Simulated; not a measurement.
# Cs3WF6 (element-swapped structure): how the settings move a single-point run

Question: which choices in the input matter for Cs3WF6 (element-swapped structure)?

Program: an electronic-structure code. Level of theory: reference: DFT r2SCAN, plane waves, PAW, scalar-relativistic, no spin polarisation. These are calculated values, not measurements.

## 1. The system as given

The structure is cubic, space group Fm-3m (No. 225). Conventional cell: a = 9.382 Å, b = 9.382 Å, c = 9.382 Å, α = 90.00°, β = 90.00°, γ = 90.00°. W (site symmetry m-3m) has 6 F at 1.90 Å as nearest neighbours. Cs (site symmetry -43m) is surrounded by 12 F at 3.35 Å. Around Cs (site symmetry m-3m) lie 6 F at 2.79 Å. F (site symmetry 4mm) has 1 W at 1.90 Å as nearest neighbours.

Coordinates:

```
W Cs F
1.0
     0.00000    4.69075    4.69075
     4.69075    0.00000    4.69075
     4.69075    4.69075    0.00000
W Cs F
1 3 6
Cartesian
  0.0000 0.0000 0.0000
  2.3454 2.3454 2.3454
  7.0361 7.0361 7.0361
  4.6908 4.6908 4.6908
  1.9035 4.6908 4.6908
  4.6908 1.9035 4.6908
  7.4780 4.6908 4.6908
  4.6908 7.4780 4.6908
  4.6908 4.6908 1.9035
  4.6908 4.6908 7.4780
```

## 2. Baseline

The input, input.yaml:

```yaml
crystal:
  lattice:
    - [0.0, 4.690752, 4.690752]
    - [4.690752, 0.0, 4.690752]
    - [4.690752, 4.690752, 0.0]
  atoms:
    - { symbol: W, position: [0.0, 0.0, 0.0] }
    - { symbol: Cs, position: [0.25, 0.25, 0.25] }
    - { symbol: Cs, position: [0.75, 0.75, 0.75] }
    - { symbol: Cs, position: [0.5, 0.5, 0.5] }
    - { symbol: F, position: [0.7971, 0.2029, 0.2029] }
    - { symbol: F, position: [0.2029, 0.7971, 0.2029] }
    - { symbol: F, position: [0.2029, 0.7971, 0.7971] }
    - { symbol: F, position: [0.7971, 0.2029, 0.7971] }
    - { symbol: F, position: [0.2029, 0.2029, 0.7971] }
    - { symbol: F, position: [0.7971, 0.7971, 0.2029] }
  symmetry: { tolerance: 0.0003 }
kpoints:
  mp_grid: { grid: [4, 4, 4], shift: [0, 0, 0] }
magnetization:
  spin_polarized: false
scf:
  occupations: { method: fermi_dirac, width: 0.0154 }
hamiltonian:
  pseudopotentials: { kind: paw }
  xc: r2scan
basis:
  ecutwfc: 500
output:
  forces: true
  stress: true
  eigenvalues: true
```

The run is started by

```bash
$ dft run input.yaml --threads 1 --pin off --max-ram 2560MiB --backend cpu --events-out ev --progress --plain --runs-dir out
```

Output, cut to the lines that bear on the results:

```text
Warning: RAYON_NUM_THREADS=1 ignored (pool sized by the plan → 1); use --threads N
[...]
Pseudopotentials: kind: paw
Pseudopotential: W, paw, valence charge 14, recommended cutoff 500 eV (meta_gga), W.paw
Pseudopotential: Cs, paw, valence charge 9, recommended cutoff 500 eV (meta_gga), Cs.paw
Pseudopotential: F, paw, valence charge 7, recommended cutoff 500 eV (meta_gga), F.paw
Functional definition: r2SCAN
[...]
Crystal: 10 atoms, lattice volume = 206.423 Å³
Basis set: ecut = 500 eV, 5209 PW (Γ), exchange–correlation on 200×200×200 points (64 copies of the dense FFT grid, shifted against one another)
Bands: 52, of which v1, the nominal top of the filled ones, is band 42 counted from 1 (41 counted from 0)
Symmetry: 48 space group operations
Space group: Fm-3m (ITA 225), of the structure as read, at distance tolerance 1.8e-3 Å
k-points: 8 of 64
[...]
SCF iter   1: F=—  HF=-32320.039133 eV  |F-HF|=—  |Δ(HF+E_count)|=         —  Δρ=9.55e-3  dr2=3.14e-1  dr2_τ=4.23e-1  ethr=1.77e-3  ⟨swp⟩=8.2  Hψ=1798  notcnv=0  defer=2
[...]
SCF iter   9: F=-32320.219140 eV  HF=-32320.219140 eV  |F-HF|=7.60e-9  |Δ(HF+E_count)|=   8.66e-8  Δρ=4.13e-6  dr2=4.01e-8  dr2_τ=3.09e-9  ethr=1.20e-10  ⟨swp⟩=8.2  Hψ=2026  notcnv=0
[...]
SCF converged after 9 iterations
Free energy (F): -32320.219140 eV
[...]
E sigma→0 (E₀):  -32320.211028 eV
Entropy (-TS):   -0.016223 eV (-1.622 meV/atom)
Fermi energy:    10.292547 eV
[...]
--- Forces (eV/Å), atoms counted from 1 ---
  atom   1  W      0.00000000    -0.00000000    -0.00000000
  atom   2  Cs    -0.00000000    -0.00000000     0.00000000
  atom   3  Cs    -0.00000000     0.00000000    -0.00000000
  atom   4  Cs     0.00000000    -0.00000000    -0.00000000
  atom   5  F      2.98022738    -0.00000000    -0.00000000
  atom   6  F     -0.00000000     2.98022738     0.00000000
  atom   7  F     -2.98022738     0.00000000    -0.00000000
  atom   8  F     -0.00000000    -2.98022738     0.00000000
[...]
--- Stress (GPa, compression-positive) ---
       10.027250       0.000000      -0.000000
       -0.000000      10.027250       0.000000
       -0.000000      -0.000000      10.027250
  P = ⅓ Tr σ = 10.0272 GPa (100.272 kbar)
--- Band table (eV; the first three rows and the last of 8) ---
[...]
```

It took 18 s on 1 thread of Intel Xeon Platinum 8488C (Sapphire Rapids), shared host; peak memory 1.1 GiB.

## 3. A further run, with the input changed

input.yaml: that of step 2 with these lines changed.

```diff
@@ -32 +32,2 @@
   eigenvalues: true
+total_charge: -1
```

The run is started by

```bash
$ dft run input.yaml --threads 1 --pin off --max-ram 2560MiB --backend cpu --events-out ev --progress --plain --runs-dir out
```

Output, cut to the lines that bear on the results:

```text
Warning: RAYON_NUM_THREADS=1 ignored (pool sized by the plan → 1); use --threads N
[...]
[... 5 set-up lines as earlier in the session ...]
[...]
Crystal: 10 atoms, lattice volume = 206.423 Å³
Basis set: ecut = 500 eV, 5209 PW (Γ), exchange–correlation on 200×200×200 points (64 copies of the dense FFT grid, shifted against one another)
Bands: 52, of which v1, the nominal top of the filled ones, is band 42 counted from 1 (41 counted from 0)
[... 2 set-up lines as earlier in the session ...]
k-points: 8 of 64
[...]
SCF converged after 12 iterations
Free energy (F): -32309.733847 eV
[...]
E sigma→0 (E₀):  -32309.725833 eV
Entropy (-TS):   -0.016029 eV (-1.603 meV/atom)
Fermi energy:    10.542972 eV
[...]
--- Forces (eV/Å), atoms counted from 1 ---
  atom   1  W      0.00000000    -0.00000000    -0.00000000
  atom   2  Cs     0.00000000    -0.00000000     0.00000000
  atom   3  Cs     0.00000000     0.00000000    -0.00000000
  atom   4  Cs     0.00000000    -0.00000000    -0.00000000
  atom   5  F      3.29160753    -0.00000000    -0.00000000
  atom   6  F      0.00000000     3.29160753     0.00000000
  atom   7  F     -3.29160753    -0.00000000    -0.00000000
  atom   8  F      0.00000000    -3.29160753     0.00000000
[...]
--- Stress (GPa, compression-positive) ---
        9.686895       0.000000       0.000000
        0.000000       9.686895      -0.000000
        0.000000       0.000000       9.686895
  P = ⅓ Tr σ = 9.6869 GPa (96.869 kbar)
--- Band table (eV; the first three rows and the last of 8) ---
[...]
```

Wall time 21 s (1 thread of Intel Xeon Platinum 8488C (Sapphire Rapids), shared host); peak memory 1.1 GiB.

## 4. A look at that input

The run converged and reported no error. Convergence says nothing about whether the input makes sense.

Look at the input: total_charge is -1. With this charge the calculation describes a differently charged system.

The way back: delete total_charge (the default then holds).

Total energies don't compare across a change of charge; the pressure goes from 10.0 to 9.7 GPa and the largest force goes from 2.98 to 3.29 eV/Å. A charged periodic cell is neutralised by a uniform background, so its energy and pressure also depend on the cell's size.

## 5. Changing settings: mp_grid.grid [6, 6, 6]

input.yaml: that of step 2 with these lines changed.

```diff
@@ -18,3 +18,3 @@
 kpoints:
-  mp_grid: { grid: [4, 4, 4], shift: [0, 0, 0] }
+  mp_grid: { grid: [6, 6, 6], shift: [0, 0, 0] }
 magnetization:
```

The run is started by

```bash
$ dft run input.yaml --threads 1 --pin off --max-ram 2560MiB --backend cpu --events-out ev --progress --plain --runs-dir out
```

Output, cut to the lines that bear on the results:

```text
Warning: RAYON_NUM_THREADS=1 ignored (pool sized by the plan → 1); use --threads N
[...]
[... 5 set-up lines as earlier in the session ...]
[...]
Crystal: 10 atoms, lattice volume = 206.423 Å³
Basis set: ecut = 500 eV, 5209 PW (Γ), exchange–correlation on 200×200×200 points (64 copies of the dense FFT grid, shifted against one another)
Bands: 52, of which v1, the nominal top of the filled ones, is band 42 counted from 1 (41 counted from 0)
[... 2 set-up lines as earlier in the session ...]
k-points: 16 of 216
[...]
SCF converged after 9 iterations
Free energy (F): -32320.209766 eV
[...]
E sigma→0 (E₀):  -32320.201109 eV
Entropy (-TS):   -0.017314 eV (-1.731 meV/atom)
Fermi energy:    10.294301 eV
[...]
--- Forces (eV/Å), atoms counted from 1 ---
  atom   1  W      0.00000000     0.00000000     0.00000000
  atom   2  Cs     0.00000000    -0.00000000    -0.00000000
  atom   3  Cs     0.00000000     0.00000000    -0.00000000
  atom   4  Cs     0.00000000    -0.00000000     0.00000000
  atom   5  F      2.98082750     0.00000000     0.00000000
  atom   6  F     -0.00000000     2.98082750     0.00000000
  atom   7  F     -2.98082750    -0.00000000     0.00000000
  atom   8  F     -0.00000000    -2.98082750    -0.00000000
[...]
--- Stress (GPa, compression-positive) ---
       10.050232      -0.000000       0.000000
       -0.000000      10.050232       0.000000
       -0.000000       0.000000      10.050232
  P = ⅓ Tr σ = 10.0502 GPa (100.502 kbar)
--- Band table (eV; the first three rows and the last of 16) ---
[...]
```

It took 30 s on 1 thread of Intel Xeon Platinum 8488C (Sapphire Rapids), shared host; peak memory 1.1 GiB.

Changing the k-point mesh moves the energy by +0.9 meV/atom. The energy is not variational in the mesh, so the sign tells nothing. Cost: 30 s against 18 s.

## 6. Changing settings: dr2_threshold 1.0e-11

input.yaml: that of step 2 with these lines changed.

```diff
@@ -23,2 +23,3 @@
   occupations: { method: fermi_dirac, width: 0.0154 }
+  convergence: { dr2_threshold: 1.0e-11 }
 hamiltonian:
```

The run is started by

```bash
$ dft run input.yaml --threads 1 --pin off --max-ram 2560MiB --backend cpu --events-out ev --progress --plain --runs-dir out
```

Output, cut to the lines that bear on the results:

```text
Warning: RAYON_NUM_THREADS=1 ignored (pool sized by the plan → 1); use --threads N
[...]
[... 5 set-up lines as earlier in the session ...]
[...]
Crystal: 10 atoms, lattice volume = 206.423 Å³
Basis set: ecut = 500 eV, 5209 PW (Γ), exchange–correlation on 200×200×200 points (64 copies of the dense FFT grid, shifted against one another)
Bands: 52, of which v1, the nominal top of the filled ones, is band 42 counted from 1 (41 counted from 0)
[... 2 set-up lines as earlier in the session ...]
k-points: 8 of 64
[...]
SCF converged after 13 iterations
Free energy (F): -32320.219140 eV
[...]
E sigma→0 (E₀):  -32320.211028 eV
Entropy (-TS):   -0.016223 eV (-1.622 meV/atom)
Fermi energy:    10.292559 eV
[...]
--- Forces (eV/Å), atoms counted from 1 ---
  atom   1  W     -0.00000000    -0.00000000     0.00000000
  atom   2  Cs    -0.00000000    -0.00000000     0.00000000
  atom   3  Cs    -0.00000000     0.00000000    -0.00000000
  atom   4  Cs     0.00000000     0.00000000     0.00000000
  atom   5  F      2.98015877     0.00000000    -0.00000000
  atom   6  F      0.00000000     2.98015877     0.00000000
  atom   7  F     -2.98015877     0.00000000    -0.00000000
  atom   8  F      0.00000000    -2.98015877    -0.00000000
[...]
--- Stress (GPa, compression-positive) ---
       10.027251       0.000000       0.000000
        0.000000      10.027251       0.000000
        0.000000       0.000000      10.027251
  P = ⅓ Tr σ = 10.0273 GPa (100.273 kbar)
--- Band table (eV; the first three rows and the last of 8) ---
[...]
```

It took 29 s on 1 thread of Intel Xeon Platinum 8488C (Sapphire Rapids), shared host; peak memory 1.1 GiB.

With the changed convergence setting the energy agrees within 0.5 meV/atom. Cost: 13 SCF cycles against 9, 29 s against 18 s.

## 7. Changed: mp_grid.shift [0.5, 0.5, 0.5], xc_grid 2

input.yaml: that of step 2 with these lines changed.

```diff
@@ -18,3 +18,3 @@
 kpoints:
-  mp_grid: { grid: [4, 4, 4], shift: [0, 0, 0] }
+  mp_grid: { grid: [4, 4, 4], shift: [0.5, 0.5, 0.5] }
 magnetization:
@@ -28,2 +28,3 @@
   ecutwfc: 500
+  xc_grid: 2
 output:
```

The run is started by

```bash
$ dft run input.yaml --threads 1 --pin off --max-ram 2560MiB --backend cpu --events-out ev --progress --plain --runs-dir out
```

Output, cut to the lines that bear on the results:

```text
Warning: crystal.symmetry: narrowed to the stabiliser of the k-point mesh — unitary ops 48 → 12; excluded 36 operations that carry a point of the 4×4×4 mesh (shift [0.5, 0.5, 0.5]) off the mesh (the run samples exactly the mesh kpoints.mp_grid names, as under crystal.symmetry.detect: [...]
Warning: RAYON_NUM_THREADS=1 ignored (pool sized by the plan → 1); use --threads N
[...]
[... 5 set-up lines as earlier in the session ...]
[...]
Crystal: 10 atoms, lattice volume = 206.423 Å³
Basis set: ecut = 500 eV, 5209 PW (Γ), exchange–correlation on 100×100×100 points (8 copies of the dense FFT grid, shifted against one another)
Bands: 52, of which v1, the nominal top of the filled ones, is band 42 counted from 1 (41 counted from 0)
Symmetry: 12 space group operations
[...]
SCF iter  11: F=-32320.215045 eV  HF=-32320.215045 eV  |F-HF|=9.08e-9  |Δ(HF+E_count)|=   5.76e-8  Δρ=6.42e-6  dr2=3.97e-8  dr2_τ=3.94e-9  ethr=1.20e-10  ⟨swp⟩=11.4  Hψ=2633  notcnv=0
[...]
SCF converged after 11 iterations
Free energy (F): -32320.215045 eV
[...]
E sigma→0 (E₀):  -32320.207207 eV
Entropy (-TS):   -0.015676 eV (-1.568 meV/atom)
Fermi energy:    10.270836 eV
[...]
--- Forces (eV/Å), atoms counted from 1 ---
  atom   1  W      0.00000000     0.00000000     0.00000000
  atom   2  Cs    -0.00019508    -0.00019508    -0.00019508
  atom   3  Cs     0.00019508     0.00019508     0.00019508
  atom   4  Cs     0.00000000     0.00000000     0.00000000
  atom   5  F      2.96244416    -0.01029491    -0.01029491
  atom   6  F     -0.01029491     2.96244416    -0.01029491
  atom   7  F     -2.96244416     0.01029491     0.01029491
  atom   8  F      0.01029491    -2.96244416     0.01029491
[...]
--- Stress (GPa, compression-positive) ---
       10.089829      -0.024436      -0.024436
       -0.024436      10.089829      -0.024436
       -0.024436      -0.024436      10.089829
  P = ⅓ Tr σ = 10.0898 GPa (100.898 kbar)
--- Band table (eV; the first three rows and the last of 10) ---
[...]
```

Wall time 21 s (1 thread of Intel Xeon Platinum 8488C (Sapphire Rapids), shared host); peak memory 0.63 GiB.

Changing the k-point mesh and numerical grids leaves the energy as it was (+0.4 meV/atom).

## 8. All runs together

| run | ending | energy change | pressure (GPa) | gap (eV) | force (eV/Å) | cycles | time |
| --- | --- | --- | --- | --- | --- | --- | --- |
| reference | converged | 0 | 10.0 | 0.00 | 2.98 | 9 | 18 s |
| 1: total_charge -1 | converged | not comparable | 9.7 | 0.00 | 3.29 | 12 | 21 s |
| 2: mp_grid.grid [6, 6, 6] | converged | +0.9 meV/atom | 10.1 | 0.00 | 2.98 | 9 | 30 s |
| 3: dr2_threshold 1.0e-11 | converged | 0.0 meV/atom | 10.0 | 0.00 | 2.98 | 13 | 29 s |
| 4: mp_grid.shift [0.5, 0.5, 0.5], xc_grid 2 | converged | +0.4 meV/atom | 10.1 | 0.00 | 2.96 | 11 | 21 s |

Residual by cycle in the longest SCF loop of each run; runs are numbered as in the table. The quantity is the density residual dr2, in eV.

| cycle | reference | run 1 | run 2 | run 3 | run 4 |
| --- | --- | --- | --- | --- | --- |
| 1 | 0.314 | 11 | 0.33 | 0.314 | 0.347 |
| 2 | 0.028 | 1.41 | 0.0335 | 0.028 | 0.0118 |
| 3 | 0.00546 | 0.726 | 0.00608 | 0.00546 | 0.003 |
| 4 | 3.1e-4 | 0.36 | 2.7e-4 | 3.1e-4 | 8.9e-4 |
| 5 | 1.6e-4 | 0.0605 | 3.5e-5 | 1.6e-4 | 7.4e-4 |
| 6 | 1.0e-4 | 0.00453 | 1.6e-5 | 1.0e-4 | 2.0e-4 |
| 8 | 1.0e-6 | 1.9e-5 | 1.2e-6 | 1.0e-6 | 3.7e-5 |
| 9 | 4.0e-8 | 9.2e-7 | 5.1e-8 | 4.1e-8 | 1.1e-5 |
| 10 | - | 2.4e-6 | - | 2.0e-9 | 1.1e-6 |
| 11 | - | 1.5e-7 | - | 7.8e-11 | 4.0e-8 |
| 12 | - | 4.1e-10 | - | 1.0e-11 | - |
| 13 | - | - | - | 1.2e-13 | - |

What this shows: Of the converged runs whose energies compare with the reference's, «mp_grid.grid [6, 6, 6]» moves the energy most (+0.9 meV/atom) and «dr2_threshold 1.0e-11» least (0.0 meV/atom). The reference leaves spin out although W can carry a moment, so its state need not be the lowest.

Caveats on the reference run: the cell is far from equilibrium (10 GPa, forces up to 3.0 eV/Å), so its values aren't those of the relaxed material; the structure is made up and not relaxed.
